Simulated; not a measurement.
# Pa: a line through a two-coordinate scan

Aim: follow the energy of Pa (I4/mmm, No. 139; 1 atom in the cell) along one coordinate, lattice constant a (and b), with the other held at lattice constant c = 3.320 Å.

Method: DFT PBE, scalar-relativistic, plane waves, PAW.

### 1 The structure to begin with

Symmetry: I4/mmm, No. 139, tetragonal system. Conventional cell: a = 3.935 Å, b = 3.935 Å, c = 3.193 Å, α = 90.00°, β = 90.00°, γ = 90.00°. Pa (site symmetry 4/mmm) is surrounded by 10 Pa at 3.19 to 3.21 Å.

As a file:

```cif
data_structure
_symmetry_space_group_name_H-M 'I4/mmm'
_symmetry_Int_Tables_number 139
_cell_length_a 3.9346
_cell_length_b 3.9346
_cell_length_c 3.1926
_cell_angle_alpha 90.000
_cell_angle_beta 90.000
_cell_angle_gamma 90.000
_cell_volume 49.43
loop_
_atom_site_label
_atom_site_type_symbol
_atom_site_symmetry_multiplicity
_atom_site_Wyckoff_symbol
_atom_site_fract_x
_atom_site_fract_y
_atom_site_fract_z
_atom_site_occupancy
Pa1 Pa 2 a 0.00000 0.00000 0.00000 1
```

This cell was relaxed beforehand with the same method: volume 24.71 Å³/atom, gap on the mesh none (metal).

### 2 What is varied

The energy is mapped over the lattice constants a and c of the conventional cell.

The axes are (1) lattice constant a (and b): 7 values from 3.817 to 4.053 Å; (2) lattice constant c: 7 values from 2.809 to 3.576 Å.

Nothing else is relaxed (symmetry fixes all fractional coordinates). Energies count from the relaxed crystal. Points are written as (first, second).

### 3 Grid point (3.817 Å, 3.320 Å)

The input, input.yaml:

```yaml
crystal:
  lattice:
    - [-1.9083, 1.9083, 1.66015]
    - [1.9083, -1.9083, 1.66015]
    - [1.9083, 1.9083, -1.66015]
  atoms:
    - { symbol: Pa, position: [0.0, 0.0, 0.0] }
basis:
  ecutwfc: 420
kpoints:
  mp_grid: { grid: [18, 18, 18] }
hamiltonian:
  xc: pbe
scf:
  occupations: { method: gaussian, width: 0.15 }
output:
  forces: true
  stress: true
  eigenvalues: true
```

Launch:

```
$ dft run input.yaml --threads 2 --pin off --max-ram 5120MiB --backend cpu --events-out ev --progress --plain --runs-dir out
```

What it wrote (excerpt; [...] marks lines left out):

```text
Warning: RAYON_NUM_THREADS=2 ignored (pool sized by the plan → 2); use --threads N
band count auto-derived: 16 (N_el = 13.0; filled up to band 7; 11 by the electrons, moments and atoms)
[...]
Pseudopotentials: kind: paw
Pseudopotential: Pa, paw, valence charge 13, recommended cutoff 420 eV (normal), Pa.paw
Functional definition: PBE
[...]
Crystal: 1 atoms, lattice volume = 24.182 Å³
Basis set: ecut = 420 eV, 473 PW (Γ), exchange–correlation on 48×48×48 points (8 copies of the dense FFT grid, shifted against one another)
Bands: 16, of which v1, the nominal top of the filled ones, is band 7 counted from 1 (6 counted from 0)
Symmetry: 16 space group operations
Space group: I4/mmm (ITA 139), of the structure as read, at distance tolerance 2.9e-5 Å
k-points: 480 of 5832
[...]
SCF iter   1: F=—  HF=-13647.773152 eV  |F-HF|=—  |Δ(HF+E_count)|=         —  Δρ=1.08e-2  dr2=9.15e-3  ethr=1.77e-3  ⟨swp⟩=5.5  Hψ=42657  notcnv=0
[...]
SCF iter   6: F=-13647.778640 eV  HF=-13647.778640 eV  |F-HF|=2.84e-10  |Δ(HF+E_count)|=   4.84e-8  Δρ=3.66e-6  dr2=1.13e-9  ethr=7.69e-10  ⟨swp⟩=7.5  Hψ=28455  notcnv=0
[...]
SCF converged after 6 iterations
Free energy (F): -13647.778640 eV
[...]
E sigma→0 (E₀):  -13647.764804 eV
Entropy (-TS):   -0.027673 eV (-27.673 meV/atom)
Fermi energy:    20.778878 eV
[...]
--- Forces (eV/Å), atoms counted from 1 ---
  atom   1  Pa    -0.00000000     0.00000000     0.00000000
[...]
--- Stress (GPa, compression-positive) ---
        6.199258       0.000000       0.000000
        0.000000       6.199258       0.000000
        0.000000       0.000000      -4.847913
  P = ⅓ Tr σ = 2.5169 GPa (25.169 kbar)
--- Band table (eV; the first three rows and the last of 480) ---
  k-point 0: bands = ["-21.1200", "4.4136", "4.4136", "4.6852", "16.1728", "20.3901", "20.3901", "21.0534", "21.1137", "22.8324", "22.8324", "23.4519", "23.4519", "23.5616", "23.8207", "24.2832"]
[...]
```

Run time: 5.2 s. Hardware: 2 threads of Intel Xeon Platinum 8488C (Sapphire Rapids), shared host; peak memory 0.51 GiB.

On the map this point reads 45 meV/atom.

### 4 Grid point (3.856 Å, 3.320 Å)

input.yaml: that of step 3 with these lines changed.

```diff
@@ -2,5 +2,5 @@
   lattice:
-    - [-1.9083, 1.9083, 1.66015]
-    - [1.9083, -1.9083, 1.66015]
-    - [1.9083, 1.9083, -1.66015]
+    - [-1.928, 1.928, 1.66015]
+    - [1.928, -1.928, 1.66015]
+    - [1.928, 1.928, -1.66015]
   atoms:
@@ -19 +19,5 @@
   eigenvalues: true
+  write_density: true
+  write_potential: true
+  elf: true
+  volumetric_format: npy
```

Launch:

```
$ dft run input.yaml --threads 2 --pin off --max-ram 5120MiB --backend cpu --events-out ev --progress --plain --runs-dir out
```

What it wrote (excerpt; [...] marks lines left out):

```text
Warning: RAYON_NUM_THREADS=2 ignored (pool sized by the plan → 2); use --threads N
band count auto-derived: 16 (N_el = 13.0; filled up to band 7; 11 by the electrons, moments and atoms)
[...]
Pseudopotentials: kind: paw
Pseudopotential: Pa, paw, valence charge 13, recommended cutoff 420 eV (normal), Pa.paw
Functional definition: PBE
[...]
Crystal: 1 atoms, lattice volume = 24.684 Å³
Basis set: ecut = 420 eV, 497 PW (Γ), exchange–correlation on 48×48×48 points (8 copies of the dense FFT grid, shifted against one another)
Bands: 16, of which v1, the nominal top of the filled ones, is band 7 counted from 1 (6 counted from 0)
Symmetry: 16 space group operations
Space group: I4/mmm (ITA 139), of the structure as read, at distance tolerance 2.9e-5 Å
k-points: 480 of 5832
[...]
SCF iter   1: F=—  HF=-13647.787687 eV  |F-HF|=—  |Δ(HF+E_count)|=         —  Δρ=1.06e-2  dr2=7.68e-3  ethr=1.77e-3  ⟨swp⟩=5.5  Hψ=42487  notcnv=0
[...]
SCF iter   6: F=-13647.793831 eV  HF=-13647.793831 eV  |F-HF|=7.62e-10  |Δ(HF+E_count)|=   5.27e-8  Δρ=3.29e-6  dr2=1.66e-9  ethr=7.69e-10  ⟨swp⟩=10.9  Hψ=37790  notcnv=0
[...]
SCF converged after 6 iterations
Free energy (F): -13647.793831 eV
[...]
E sigma→0 (E₀):  -13647.779757 eV
Entropy (-TS):   -0.028148 eV (-28.148 meV/atom)
Fermi energy:    20.324792 eV
[...]
--- Forces (eV/Å), atoms counted from 1 ---
  atom   1  Pa    -0.00000000     0.00000000     0.00000000
[...]
--- Stress (GPa, compression-positive) ---
        3.538084       0.000000       0.000000
        0.000000       3.538084       0.000000
       -0.000000       0.000000      -5.836979
  P = ⅓ Tr σ = 0.4131 GPa (4.131 kbar)
--- Band table (eV; the first three rows and the last of 480) ---
  k-point 0: bands = ["-21.5725", "3.8487", "3.8487", "4.1441", "15.6901", "19.9632", "19.9632", "20.5273", "20.7118", "22.2916", "22.2916", "23.0474", "23.0621", "23.0621", "23.2613", "23.6623"]
[...]
```

Wall time 8.2 s (2 threads of Intel Xeon Platinum 8488C (Sapphire Rapids), shared host); peak memory 0.5 GiB.

The maps below are laid out on the conventional cell.

Density in the ac plane at y = 0.000 (fractional), which holds Pa.

Ten even steps from ' ' (0.16 e/Å³) to '@' (2.19 e/Å³):
```
@@@@%%%%##**--::..              ..::--**##%%%%@@
%%%%%%%%##++--..                  ..--++##%%%%%%
%%%%%%##++==::..                  ..::==++##%%%%
******++==::..                      ..::==++****
======--::..                          ..::--====
::::::....                              ....::::
....                                          ..
                                                
                                                
                                                
....                                          ..
::::::....                              ....::::
======--::..                          ..::--====
******++==::..                      ..::==++****
%%%%%%##++==::..                  ..::==++##%%%%
%%%%%%%%##++--..                  ..--++##%%%%%%
@@@@%%%%##**--::..              ..::--**##%%%%@@
@@@@@@%%##**==::..              ..::==**##%%@@@@
```
Columns run along a and rows up along c, over one cell in 24 and 18 even steps from the bottom left corner. Atoms in the plane (fractional): Pa at (0.00, 0.00).

ELF in the same plane.

Ten even steps from '0' (0.00) to '9' (0.70):
```
003689864334443346898630
236899853334443335899863
678999743334443334799987
899997543334443334579999
888876443344444334467888
566655444444444444455666
334444555544444555544443
223345666554445566654332
223345666554445566654332
223345666554445566654332
334444555544444555544443
566655444444444444455666
888876443344444334467888
899997543334443334579999
678999743334443334799987
236899853334443335899863
003689864334443346898630
002589964334443346998520
```
Columns run along a and rows up along c, over one cell in 24 and 18 even steps from the bottom left corner. Atoms in the plane (fractional): Pa at (0.00, 0.00).

Both are smooth PAW fields of the valence electrons: close to the nuclei they are not physical.

Outside the cores ELF peaks at 0.47 between the atoms, 2.0 Å from Pa.

That is 30 meV/atom from the zero.

### 5 Grid point (3.895 Å, 3.320 Å)

The input, input.yaml:

```yaml
crystal:
  lattice:
    - [-1.94765, 1.94765, 1.66015]
    - [1.94765, -1.94765, 1.66015]
    - [1.94765, 1.94765, -1.66015]
  atoms:
    - { symbol: Pa, position: [0.0, 0.0, 0.0] }
basis:
  ecutwfc: 420
kpoints:
  mp_grid: { grid: [18, 18, 18] }
hamiltonian:
  xc: pbe
scf:
  occupations: { method: gaussian, width: 0.15 }
output:
  forces: true
  stress: true
  eigenvalues: true
```

Launch:

```
$ dft run input.yaml --threads 2 --pin off --max-ram 5120MiB --backend cpu --events-out ev --progress --plain --runs-dir out
```

What it wrote (excerpt; [...] marks lines left out):

```text
Warning: RAYON_NUM_THREADS=2 ignored (pool sized by the plan → 2); use --threads N
band count auto-derived: 16 (N_el = 13.0; filled up to band 7; 11 by the electrons, moments and atoms)
[...]
Pseudopotentials: kind: paw
Pseudopotential: Pa, paw, valence charge 13, recommended cutoff 420 eV (normal), Pa.paw
Functional definition: PBE
[...]
Crystal: 1 atoms, lattice volume = 25.190 Å³
Basis set: ecut = 420 eV, 513 PW (Γ), exchange–correlation on 48×48×48 points (8 copies of the dense FFT grid, shifted against one another)
Bands: 16, of which v1, the nominal top of the filled ones, is band 7 counted from 1 (6 counted from 0)
Symmetry: 16 space group operations
Space group: I4/mmm (ITA 139), of the structure as read, at distance tolerance 2.9e-5 Å
k-points: 480 of 5832
[...]
SCF iter   1: F=—  HF=-13647.794447 eV  |F-HF|=—  |Δ(HF+E_count)|=         —  Δρ=1.04e-2  dr2=6.94e-3  ethr=1.77e-3  ⟨swp⟩=5.5  Hψ=42405  notcnv=0
[...]
SCF iter   6: F=-13647.801058 eV  HF=-13647.801058 eV  |F-HF|=1.61e-9  |Δ(HF+E_count)|=   7.19e-8  Δρ=3.39e-6  dr2=2.43e-9  ethr=7.69e-10  ⟨swp⟩=7.5  Hψ=26680  notcnv=0
[...]
SCF converged after 6 iterations
Free energy (F): -13647.801058 eV
[...]
E sigma→0 (E₀):  -13647.786827 eV
Entropy (-TS):   -0.028463 eV (-28.463 meV/atom)
Fermi energy:    19.882935 eV
[...]
--- Forces (eV/Å), atoms counted from 1 ---
  atom   1  Pa    -0.00000000     0.00000000     0.00000000
[...]
--- Stress (GPa, compression-positive) ---
        1.075507       0.000000       0.000000
        0.000000       1.075507      -0.000000
        0.000000      -0.000000      -6.645652
  P = ⅓ Tr σ = -1.4982 GPa (-14.982 kbar)
--- Band table (eV; the first three rows and the last of 480) ---
  k-point 0: bands = ["-22.0149", "3.3012", "3.3012", "3.6205", "15.2267", "19.5479", "19.5479", "20.0204", "20.3182", "21.7678", "21.7678", "22.5475", "22.6848", "22.6848", "22.7193", "23.0612"]
[...]
```

Wall time 6.7 s (2 threads of Intel Xeon Platinum 8488C (Sapphire Rapids), shared host); peak memory 0.5 GiB.

Energy on the map's scale: 22 meV/atom.

### 6 Point (3.935 Å, 3.320 Å)

input.yaml: that of step 5 with these lines changed.

```diff
@@ -2,5 +2,5 @@
   lattice:
-    - [-1.94765, 1.94765, 1.66015]
-    - [1.94765, -1.94765, 1.66015]
-    - [1.94765, 1.94765, -1.66015]
+    - [-1.9673239784, 1.9673239784, 1.66015]
+    - [1.9673239784, -1.9673239784, 1.66015]
+    - [1.9673239784, 1.9673239784, -1.66015]
   atoms:
```

Launch:

```
$ dft run input.yaml --threads 2 --pin off --max-ram 5120MiB --backend cpu --events-out ev --progress --plain --runs-dir out
```

What it wrote (excerpt; [...] marks lines left out):

```text
[...]
SCF converged after 6 iterations
Free energy (F): -13647.800795 eV
[...]
E sigma→0 (E₀):  -13647.786468 eV
Entropy (-TS):   -0.028654 eV (-28.654 meV/atom)
Fermi energy:    19.452263 eV
[...]
--- Forces (eV/Å), atoms counted from 1 ---
  atom   1  Pa    -0.00000000     0.00000000     0.00000000
[...]
--- Stress (GPa, compression-positive) ---
       -1.209225      -0.000000       0.000000
       -0.000000      -1.209225      -0.000000
        0.000000       0.000000      -7.316471
  P = ⅓ Tr σ = -3.2450 GPa (-32.450 kbar)
--- Band table (eV; the first three rows and the last of 480) ---
  k-point 0: bands = ["-22.4485", "2.7690", "2.7690", "3.1118", "14.7800", "19.1424", "19.1424", "19.5301", "19.9313", "21.2589", "21.2589", "22.0597", "22.1923", "22.3180", "22.3180", "22.4767"]
[...]
```

Run time: 3.5 s. Hardware: 2 threads of Intel Xeon Platinum 8488C (Sapphire Rapids), shared host; peak memory 0.51 GiB.

On the map this point reads 23 meV/atom.

### 7 Point (3.974 Å, 3.320 Å)

input.yaml: that of step 6 with these lines changed.

```diff
@@ -2,5 +2,5 @@
   lattice:
-    - [-1.9673239784, 1.9673239784, 1.66015]
-    - [1.9673239784, -1.9673239784, 1.66015]
-    - [1.9673239784, 1.9673239784, -1.66015]
+    - [-1.987, 1.987, 1.66015]
+    - [1.987, -1.987, 1.66015]
+    - [1.987, 1.987, -1.66015]
   atoms:
```

Launch:

```
$ dft run input.yaml --threads 2 --pin off --max-ram 5120MiB --backend cpu --events-out ev --progress --plain --runs-dir out
```

What it wrote (excerpt; [...] marks lines left out):

```text
[...]
SCF converged after 6 iterations
Free energy (F): -13647.793433 eV
[...]
E sigma→0 (E₀):  -13647.779028 eV
Entropy (-TS):   -0.028811 eV (-28.811 meV/atom)
Fermi energy:    19.033653 eV
[...]
--- Forces (eV/Å), atoms counted from 1 ---
  atom   1  Pa    -0.00000000     0.00000000     0.00000000
[...]
--- Stress (GPa, compression-positive) ---
       -3.324710       0.000000       0.000000
        0.000000      -3.324710      -0.000000
       -0.000000       0.000000      -7.872777
  P = ⅓ Tr σ = -4.8407 GPa (-48.407 kbar)
--- Band table (eV; the first three rows and the last of 480) ---
  k-point 0: bands = ["-22.8727", "2.2522", "2.2522", "2.6182", "14.3498", "18.7473", "18.7473", "19.0564", "19.5518", "20.7654", "20.7654", "21.5847", "21.6810", "21.9089", "21.9618", "21.9618"]
[...]
```

It took 6.4 s on 2 threads of Intel Xeon Platinum 8488C (Sapphire Rapids), shared host; peak memory 0.52 GiB.

Energy on the map's scale: 30 meV/atom.

### 8 Grid point (4.013 Å, 3.320 Å)

input.yaml: that of step 7 with these lines changed.

```diff
@@ -2,5 +2,5 @@
   lattice:
-    - [-1.987, 1.987, 1.66015]
-    - [1.987, -1.987, 1.66015]
-    - [1.987, 1.987, -1.66015]
+    - [-2.00665, 2.00665, 1.66015]
+    - [2.00665, -2.00665, 1.66015]
+    - [2.00665, 2.00665, -1.66015]
   atoms:
```

Launch:

```
$ dft run input.yaml --threads 2 --pin off --max-ram 5120MiB --backend cpu --events-out ev --progress --plain --runs-dir out
```

What it wrote (excerpt; [...] marks lines left out):

```text
[...]
SCF converged after 6 iterations
Free energy (F): -13647.779403 eV
[...]
E sigma→0 (E₀):  -13647.764890 eV
Entropy (-TS):   -0.029026 eV (-29.026 meV/atom)
Fermi energy:    18.627382 eV
[...]
--- Forces (eV/Å), atoms counted from 1 ---
  atom   1  Pa    -0.00000000     0.00000000     0.00000000
[...]
--- Stress (GPa, compression-positive) ---
       -5.271660       0.000000      -0.000000
        0.000000      -5.271660      -0.000000
        0.000000       0.000000      -8.330172
  P = ⅓ Tr σ = -6.2912 GPa (-62.912 kbar)
--- Band table (eV; the first three rows and the last of 480) ---
  k-point 0: bands = ["-23.2869", "1.7513", "1.7513", "2.1398", "13.9356", "18.3627", "18.3627", "18.5990", "19.1804", "20.2875", "20.2875", "21.1230", "21.1856", "21.3582", "21.6162", "21.6162"]
[...]
```

It took 10 s on 2 threads of Intel Xeon Platinum 8488C (Sapphire Rapids), shared host; peak memory 0.51 GiB.

Energy on the map's scale: 44 meV/atom.

### 9 Grid point (4.053 Å, 3.320 Å)

input.yaml: that of step 8 with these lines changed.

```diff
@@ -2,5 +2,5 @@
   lattice:
-    - [-2.00665, 2.00665, 1.66015]
-    - [2.00665, -2.00665, 1.66015]
-    - [2.00665, 2.00665, -1.66015]
+    - [-2.02635, 2.02635, 1.66015]
+    - [2.02635, -2.02635, 1.66015]
+    - [2.02635, 2.02635, -1.66015]
   atoms:
```

Launch:

```
$ dft run input.yaml --threads 2 --pin off --max-ram 5120MiB --backend cpu --events-out ev --progress --plain --runs-dir out
```

What it wrote (excerpt; [...] marks lines left out):

```text
[...]
SCF converged after 6 iterations
Free energy (F): -13647.759055 eV
[...]
E sigma→0 (E₀):  -13647.744387 eV
Entropy (-TS):   -0.029336 eV (-29.336 meV/atom)
Fermi energy:    18.231144 eV
[...]
--- Forces (eV/Å), atoms counted from 1 ---
  atom   1  Pa    -0.00000000     0.00000000     0.00000000
[...]
--- Stress (GPa, compression-positive) ---
       -7.055005       0.000000       0.000000
        0.000000      -7.055005      -0.000000
        0.000000       0.000000      -8.706901
  P = ⅓ Tr σ = -7.6056 GPa (-76.056 kbar)
--- Band table (eV; the first three rows and the last of 480) ---
  k-point 0: bands = ["-23.6930", "1.2635", "1.2635", "1.6742", "13.5353", "17.9868", "17.9868", "18.1556", "18.8152", "19.8228", "19.8228", "20.6724", "20.7036", "20.8218", "21.2794", "21.2794"]
[...]
```

Wall time 4.8 s (2 threads of Intel Xeon Platinum 8488C (Sapphire Rapids), shared host); peak memory 0.52 GiB.

Energy on the map's scale: 64 meV/atom.

### 10 What came out

| lattice constant a (and b) (Å) | step | energy (meV/atom) | slope (meV/atom per Å) | pressure (GPa) |
| --- | --- | --- | --- | --- |
| 3.817 | 3 | 45 | −490 | 2.5 |
| 3.856 | 4 | 30 | −283 | 0.4 |
| 3.895 | 5 | 22 | −87 | −1.5 |
| 3.935 | 6 | 23 | 99 | −3.2 |
| 3.974 | 7 | 30 | 274 | −4.8 |
| 4.013 | 8 | 44 | 438 | −6.3 |
| 4.053 | 9 | 64 | 593 | −7.6 |

Energies count from the relaxed crystal. Slopes come from the forces and the stress, not from differences of energies.

The lowest point of the line is at 3.895 Å, 22 meV/atom from the zero. The highest point, at 4.053 Å, lies 42 meV/atom above the lowest. This is one cut through a surface in two coordinates; the map's lowest point lies off it. Spin-orbit coupling is left out, which matters for the bands of Pa.
